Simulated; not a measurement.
Predict the output of the script below (unnamed code's Python interface).

Script `run_bde.py`:
```python
import dft as az
from ase import Atoms


def total_energy(molecule, charge=0, unpaired=0):
    calc = (
        molecule.calculation()
        .basis(gaussian="6-31G*")
        .functional("pbe0", dispersion="d4")
    )
    if charge:
        calc = calc.charge(charge)
    if unpaired:
        calc = calc.spin("collinear", total=unpaired)
    report = calc.run(threads=1).report
    if report["published_state_doubts"]:
        print("  doubts:", report["published_state_doubts"])
    return report["free_energy_ev"]

def without(molecule, index):
    rest = az.Crystal.molecule()
    for i, site in enumerate(molecule.cartesian_sites):
        if i != index:
            rest = rest.atom(site.symbol, site.position_ang)
    return rest

atoms = Atoms(["C", "B", "N", "C", "Al", "H", "H", "H", "H", "H", "H", "H"], positions=[
    (-1.2594, -0.9331, 1.4814),
    (-0.133, -1.4592, 0.5605),
    (0.6019, -0.5817, -0.4288),
    (0.4743, 0.6797, -0.5935),
    (1.4725, 1.6737, -1.9093),
    (-2.1173, -0.4717, 0.8233),
    (-0.8925, -0.0794, 2.129),
    (-1.6776, -1.6873, 2.0938),
    (0.163, -2.5813, 0.6944),
    (-0.3732, 1.1947, -0.0156),
    (1.179, 3.2367, -2.0969),
    (2.6394, 0.9539, -2.7043),
])
system = az.Crystal.molecule_from_ase(atoms)

whole = total_energy(system, 0)
hydrogen = total_energy(az.Crystal.molecule().atom("H", (0, 0, 0)), 0, 1)
print(f"E(molecule) = {whole:.5f} eV, E(H) = {hydrogen:.5f} eV")
for index in [7, 8, 9]:
    radical = total_energy(without(system, index), 0, 1)
    print(f"H{index}: homolysis {(radical + hydrogen - whole):.3f} eV")
    anion = total_energy(without(system, index), -1)
    print(f"H{index}: loss of a proton {(anion - whole):.3f} eV")
```

Output of `python run_bde.py`:
```text
E(molecule) = -10940.74833 eV, E(H) = -13.58146 eV
H7: homolysis 4.966 eV
H7: loss of a proton 18.169 eV
H8: homolysis 4.614 eV
H8: loss of a proton 18.240 eV
H9: homolysis 3.489 eV
H9: loss of a proton 16.227 eV
```

Caveats:
- Total energies depend on the basis set; only differences at equal settings carry meaning.
- The geometry is a force-field or estimated start, not a minimum of this method, and the basis set is short of its limit. All parts are taken at fixed geometry, without zero-point energy.
- Anions want diffuse functions, which this basis lacks.
- Timing: 42 s on 1 thread of Arm Neoverse V2 (shared host), peak memory 0.31 GiB.

(Lines on the test bed's own set-up are left out of the output.)
